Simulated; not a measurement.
# MoF: a trial structure relaxed

The task: take a trial cell of MoF to zero force and stress.

Program: an electronic-structure code. Level of theory: DFT PBE, scalar-relativistic, plane waves, PAW. These are calculated values, not measurements.

**1. The starting structure**

Symmetry: Fm-3m, No. 225, cubic system. Conventional cell: a = 4.676 Å, b = 4.676 Å, c = 4.676 Å, α = 90.00°, β = 90.00°, γ = 90.00°. Around Mo (site symmetry m-3m) lie 6 F at 2.34 Å. F (site symmetry m-3m) is surrounded by 6 Mo at 2.34 Å.

As a file:

```
CELL_PARAMETERS angstrom
0.00000 2.33800 2.33800
2.33800 0.00000 2.33800
2.33800 2.33800 0.00000
ATOMIC_POSITIONS crystal
Mo 0.50000 0.50000 0.50000
F 0.00000 0.00000 0.00000
```

The cell is invented: species swapped into a database cell of AgBr (Fm-3m, No. 225), with F on the Ag sites and Mo on the Br sites. The dimensions are guesses.

**2. The guess as it stands, on a coarse mesh**

The input, input.yaml:

```yaml
crystal:
  lattice:
    - [0.0, 2.33800491, 2.33800491]
    - [2.33800491, 0.0, 2.33800491]
    - [2.33800491, 2.33800491, 0.0]
  atoms:
    - { symbol: Mo, position: [0.5, 0.5, 0.5], spin: 1.0 }
    - { symbol: F, position: [0.0, 0.0, 0.0] }
basis:
  ecutwfc: 420
kpoints:
  mp_grid: { grid: [6, 6, 6] }
hamiltonian:
  xc: pbe
scf:
  occupations: { method: gaussian, width: 0.1 }
  lower_state_search: "off"
output:
  forces: true
  stress: true
  eigenvalues: true
  populations: true
magnetization:
  spin_polarized: true
```

On the command line:

```bash
> dft run input.yaml --threads 1 --pin off --max-ram 2560MiB --backend cpu --events-out ev --progress --plain --runs-dir out
```

The program printed:

```text
Warning: RAYON_NUM_THREADS=1 ignored (pool sized by the plan → 1); use --threads N
Engine: dft, x86_64-unknown-linux-gnu
Pseudopotentials: kind: paw
Pseudopotential: Mo, paw, valence charge 14, recommended cutoff 420 eV (normal), Mo.paw
Pseudopotential: F, paw, valence charge 7, recommended cutoff 420 eV (normal), F.paw
Functional definition: PBE
  parameter kappa = 0.804
  parameter beta = 0.06672455060314922
  exchange = pbe_x(kappa = kappa, mu = beta*pi^2/3)
  correlation = pbe_c(beta = beta)
Crystal: 2 atoms, lattice volume = 25.560 Å³
Basis set: ecut = 420 eV, 531 PW (Γ), exchange–correlation on 48×48×48 points (8 copies of the dense FFT grid, shifted against one another)
Bands: 15, of which v1, the nominal top of the filled ones, is band 11 counted from 1 (10 counted from 0)
Symmetry: 48 space group operations
Space group: Fm-3m (ITA 225), of the structure as read, at distance tolerance 2.9e-5 Å
Magnetic group: BNS 225.116 (UNI 1618), of the structure as read, at distance tolerance 2.9e-5 Å
k-points: 16 of 216
Non-local potential: Mo, projectors of the file, l = 0: 3, l = 1: 2, l = 2: 2, l = 3: 1
Non-local potential: F, projectors of the file, l = 0: 2, l = 1: 2, l = 2: 1
PAW form: soft (Blöchl's): semilocal exchange-correlation on the pseudo side does not see the compensation charge
PAW one-centre angular grid: Mo, 590 points (default); XC on 64 Gauss nodes
PAW one-centre angular grid: F, 110 points (default); XC on 64 Gauss nodes
Initial density: superposition of atomic densities (chi_scale 0.1, normalization cell, long waves kept (reshape's long-wave potential 0.00 eV rms))
Starting moments: Σ|m| = 1 μB on 1 of 2 sites
Initial wavefunctions: pseudopotential atomic-orbital guess
Functional: x = pbe(κ = 0.804, μ = 0.2195149727645171), c = pbe(β = 0.06672455060314922)
SCF iter   1: F=—  HF=-5762.487906 eV  |F-HF|=—  |Δ(HF+E_count)|=         —  Δρ=1.24e-1 (↑1.12e-1 ↓1.24e-1)  dr2=1.23e1  dr2_m=6.22e-2  M=1.310 μB ∫|m|=1.310 μB  β_m=1.00  ethr=3.10e-3  ⟨swp⟩=5.1  Hψ=2365  notcnv=0
preconditioner: auto → none  [metal: Δε(μ)=0.031 eV  Ē_g=10.375 eV  σ=0.100 eV  W_gap=0.17  n_scr=8 (ndim 8)  ℏωp=26.5 eV  f_vac=0.000  D(μ)=5.32/eV (n_scr^D=112)  sad-step TF]
SCF iter   2: F=—  HF=-5760.443156 eV  |F-HF|=—  |Δ(HF+E_count)|=    2.04e0  Δρ=2.79e-2 (↑2.79e-2 ↓2.65e-2)  dr2=6.56e-1  dr2_m=1.04e-2  M=1.431 μB ∫|m|=1.431 μB  β_m=1.00  ethr=3.10e-3  ⟨swp⟩=2.0  Hψ=1085  notcnv=0  defer=4
SCF iter   3: F=—  HF=-5760.378575 eV  |F-HF|=—  |Δ(HF+E_count)|=   6.46e-2  Δρ=1.55e-2 (↑1.49e-2 ↓1.55e-2)  dr2=1.13e-1  dr2_m=1.46e-3  M=1.476 μB ∫|m|=1.476 μB  β_m=1.00  ethr=3.10e-3  ⟨swp⟩=1.9  Hψ=817  notcnv=0  defer=8
SCF iter   4: F=—  HF=-5760.403944 eV  |F-HF|=—  |Δ(HF+E_count)|=   2.54e-2  Δρ=5.35e-3 (↑5.35e-3 ↓5.16e-3)  dr2=2.72e-2  dr2_m=4.73e-4  M=1.503 μB ∫|m|=1.503 μB  β_m=0.30  ethr=5.37e-4  ⟨swp⟩=2.4  Hψ=767  notcnv=0  defer=8
Mixer restart at iter 4: flushing history
spin-set hold released at iteration 4 (site moments contracting): the magnetisation degrees of freedom join the quasi-Newton model from the next iteration; the mixer history was flushed
SCF iter   5: F=—  HF=-5760.398212 eV  |F-HF|=—  |Δ(HF+E_count)|=   5.73e-3  Δρ=3.62e-3 (↑3.62e-3 ↓2.89e-3)  dr2=2.23e-3  dr2_m=1.11e-3  M=1.547 μB ∫|m|=1.547 μB  β_m=0.29  ethr=1.29e-4  ⟨swp⟩=2.2  Hψ=818  notcnv=0  defer=8
SCF iter   6: F=—  HF=-5760.398069 eV  |F-HF|=—  |Δ(HF+E_count)|=   1.43e-4  Δρ=2.45e-3 (↑2.45e-3 ↓2.03e-3)  dr2=4.72e-4  dr2_m=8.08e-4  M=1.554 μB ∫|m|=1.554 μB  β_m=0.39  ethr=1.06e-5  ⟨swp⟩=2.2  Hψ=617  notcnv=0  defer=8
SCF iter   7: F=—  HF=-5760.398857 eV  |F-HF|=—  |Δ(HF+E_count)|=   7.88e-4  Δρ=1.75e-3 (↑1.75e-3 ↓1.67e-3)  dr2=1.15e-4  dr2_m=5.95e-4  M=1.601 μB ∫|m|=1.602 μB  β_m=0.65  ethr=2.25e-6  ⟨swp⟩=2.8  Hψ=830  notcnv=0  defer=8
SCF iter   8: F=—  HF=-5760.400225 eV  |F-HF|=—  |Δ(HF+E_count)|=   1.37e-3  Δρ=1.77e-3 (↑1.77e-3 ↓1.12e-3)  dr2=2.89e-4  dr2_m=4.58e-4  M=1.693 μB ∫|m|=1.693 μB  β_m=0.20  ethr=5.49e-7  ⟨swp⟩=2.0  Hψ=819  notcnv=0  defer=8
SCF iter   9: F=—  HF=-5760.400842 eV  |F-HF|=—  |Δ(HF+E_count)|=   6.17e-4  Δρ=8.89e-4 (↑8.43e-4 ↓8.89e-4)  dr2=5.59e-6  dr2_m=1.74e-4  M=1.748 μB ∫|m|=1.749 μB  β_m=0.66  ethr=5.49e-7  ⟨swp⟩=2.1  Hψ=822  notcnv=0  defer=8
SCF iter  10: F=—  HF=-5760.401288 eV  |F-HF|=—  |Δ(HF+E_count)|=   4.45e-4  Δρ=8.87e-4 (↑8.87e-4 ↓6.62e-4)  dr2=5.61e-5  dr2_m=9.85e-5  M=1.873 μB ∫|m|=1.873 μB  β_m=0.83  ethr=2.66e-8  ⟨swp⟩=3.2  Hψ=1083  notcnv=0  defer=8
SCF iter  11: F=—  HF=-5760.401409 eV  |F-HF|=—  |Δ(HF+E_count)|=   1.21e-4  Δρ=3.13e-4 (↑2.94e-4 ↓3.13e-4)  dr2=2.01e-6  dr2_m=2.07e-5  M=1.822 μB ∫|m|=1.822 μB  β_m=0.85  ethr=2.66e-8  ⟨swp⟩=2.5  Hψ=856  notcnv=0  defer=8
SCF iter  12: F=—  HF=-5760.401415 eV  |F-HF|=—  |Δ(HF+E_count)|=   6.25e-6  Δρ=3.12e-4 (↑2.58e-4 ↓3.12e-4)  dr2=1.38e-6  dr2_m=1.82e-5  M=1.821 μB ∫|m|=1.822 μB  β_m=0.92  ethr=9.56e-9  ⟨swp⟩=2.0  Hψ=821  notcnv=0  defer=8
SCF iter  13: F=—  HF=-5760.401452 eV  |F-HF|=—  |Δ(HF+E_count)|=   3.66e-5  Δρ=1.05e-4 (↑7.99e-5 ↓1.05e-4)  dr2=2.05e-7  dr2_m=1.88e-6  M=1.835 μB ∫|m|=1.836 μB  β_m=0.96  ethr=6.57e-9  ⟨swp⟩=2.2  Hψ=840  notcnv=0  defer=8
iter 14 did not close the SCF: its close was put off for a magnetic moment that had not settled (scf_convergence_deferred on its scf_iter line)
SCF iter  14: F=-5760.401456 eV  HF=-5760.401456 eV  |F-HF|=2.59e-8  |Δ(HF+E_count)|=   3.86e-6  Δρ=1.68e-5 (↑1.24e-5 ↓1.68e-5)  dr2=7.34e-9  dr2_m=4.63e-8  M=1.841 μB ∫|m|=1.841 μB  β_m=0.98  ethr=4.76e-10  ⟨swp⟩=6.6  Hψ=2340  notcnv=0
SCF iter  15: F=-5760.401456 eV  HF=-5760.401456 eV  |F-HF|=1.69e-10  |Δ(HF+E_count)|=   8.61e-8  Δρ=9.83e-7 (↑5.20e-7 ↓9.83e-7)  dr2=3.47e-10  dr2_m=4.84e-11  M=1.841 μB ∫|m|=1.842 μB  ethr=3.50e-11  ⟨swp⟩=1.7  Hψ=1499  notcnv=0
SCF 1 converged in 15 iterations: F = -5760.401456 eV  dr2 = 3.47e-10
SCF converged after 15 iterations
Magnetization: 1.8415 μB (11.4207 up, 9.5793 down)
Absolute magnetization: 1.8417 μB (∫|ρ↑−ρ↓|, with the PAW one-centre terms)
Spin contamination: 0.0061 ħ² per cell (⟨S²⟩ above its minimum at these occupations)
Per-site moments (μB) at R_I (Å): [(1.2154609435078156, 0.964427025375), (0.09897787733348311, 0.964427025375)]
Free energy (F): -5760.401456 eV
Harris-Foulkes:  -5760.401456 eV  (|F-HF|=1.69e-10)
Internal energy: -5760.384822 eV  (E = F + TS)
E sigma→0 (E₀):  -5760.393139 eV
Entropy (-TS):   -0.016634 eV (-8.317 meV/atom)
Fermi energy:    16.042101 eV
--- Per-component energies (eV) ---
  E_band       = -111.566068
  E_kinetic    = 648.644749
  E_local      = -1373.222738  (includes V_loc(G=0)·N_el)
  E_nonlocal   = 220.454306
  E_hartree    = 466.094353
  E_xc         = -261.114274
  E_vxc        = -328.438422  (∫ρ·V_xc dr)
  E_paw        = -3402.802205  (= ΣΔE_a)
  E_vpaw       = -211.194739  (= ΣTr[D̂ρ^β])
  E_aug_tail   = 0.002082  (compensation charges beyond the density's cutoff)
  E_ewald      = -2058.441094
  E_smearing   = -0.016634  (= −TS)
  E_closure    = 0.000000  (closes the sum)
  Σ components = -5760.401456   (vs F -5760.401456, Δ=0.00e0)
--- Forces (eV/Å), atoms counted from 1 ---
  atom   1  Mo     0.00000000    -0.00000000    -0.00000000
  atom   2  F     -0.00000000    -0.00000000    -0.00000000
  max |Σ_I F_I| component: 6.05e-29 eV/Å
--- Stress (GPa, compression-positive) ---
        9.309095       0.000000      -0.000000
       -0.000000       9.309095       0.000000
       -0.000000       0.000000       9.309095
  P = ⅓ Tr σ = 9.3091 GPa (93.091 kbar)
--- Band table (eV; the first three rows and the last of 32) ---
  k-point 0 ↑: bands = ["-45.9798", "-19.9918", "-19.9918", "-19.9918", "-10.9364", "8.1168", "8.1168", "8.1168", "12.9885", "13.9001", "13.9001", "13.9001", "15.0616", "15.0616", "26.1206"]
  k-point 1 ↑: bands = ["-45.9713", "-20.0901", "-20.0007", "-20.0007", "-10.8233", "7.4155", "7.7801", "7.7801", "13.9469", "14.1508", "14.2965", "14.2965", "15.6486", "15.6486", "26.8545"]
  k-point 2 ↑: bands = ["-45.9545", "-20.2802", "-20.0184", "-20.0184", "-10.6036", "6.3719", "7.2123", "7.2123", "14.2658", "15.1688", "15.1688", "16.5642", "16.8444", "16.8444", "24.9969"]
  k-point 15 ↓: bands = ["-44.8823", "-19.0754", "-18.9876", "-18.9662", "-10.5569", "7.3505", "7.4084", "7.6739", "14.0026", "16.3714", "16.4891", "18.0613", "18.1547", "22.8851", "23.3449"]
--- Löwdin populations: 2 sites ---
  site symbol       q [e]    m [muB]
     0     Mo     13.5166     1.7438
     1      F      7.4174     0.0869
  spilling = 0.003142 (of n_electrons = 21.000000)
```

Wall time 4 s (1 thread of Intel Xeon at 2.50GHz (Skylake/Cascade Lake), shared host); peak memory 0.29 GiB.

By site:

| atom | moment in the atom's sphere (μB) | Löwdin electrons |
| --- | --- | --- |
| Mo1 | 1.22 | 13.52 |
| F2 | 0.10 | 7.42 |

The probe gives pressure 9.3 GPa, largest force 0.00 eV/Å, gap on this mesh none (metal). A cheap, loose relaxation comes first.

(Continued in part 2 of 4.)
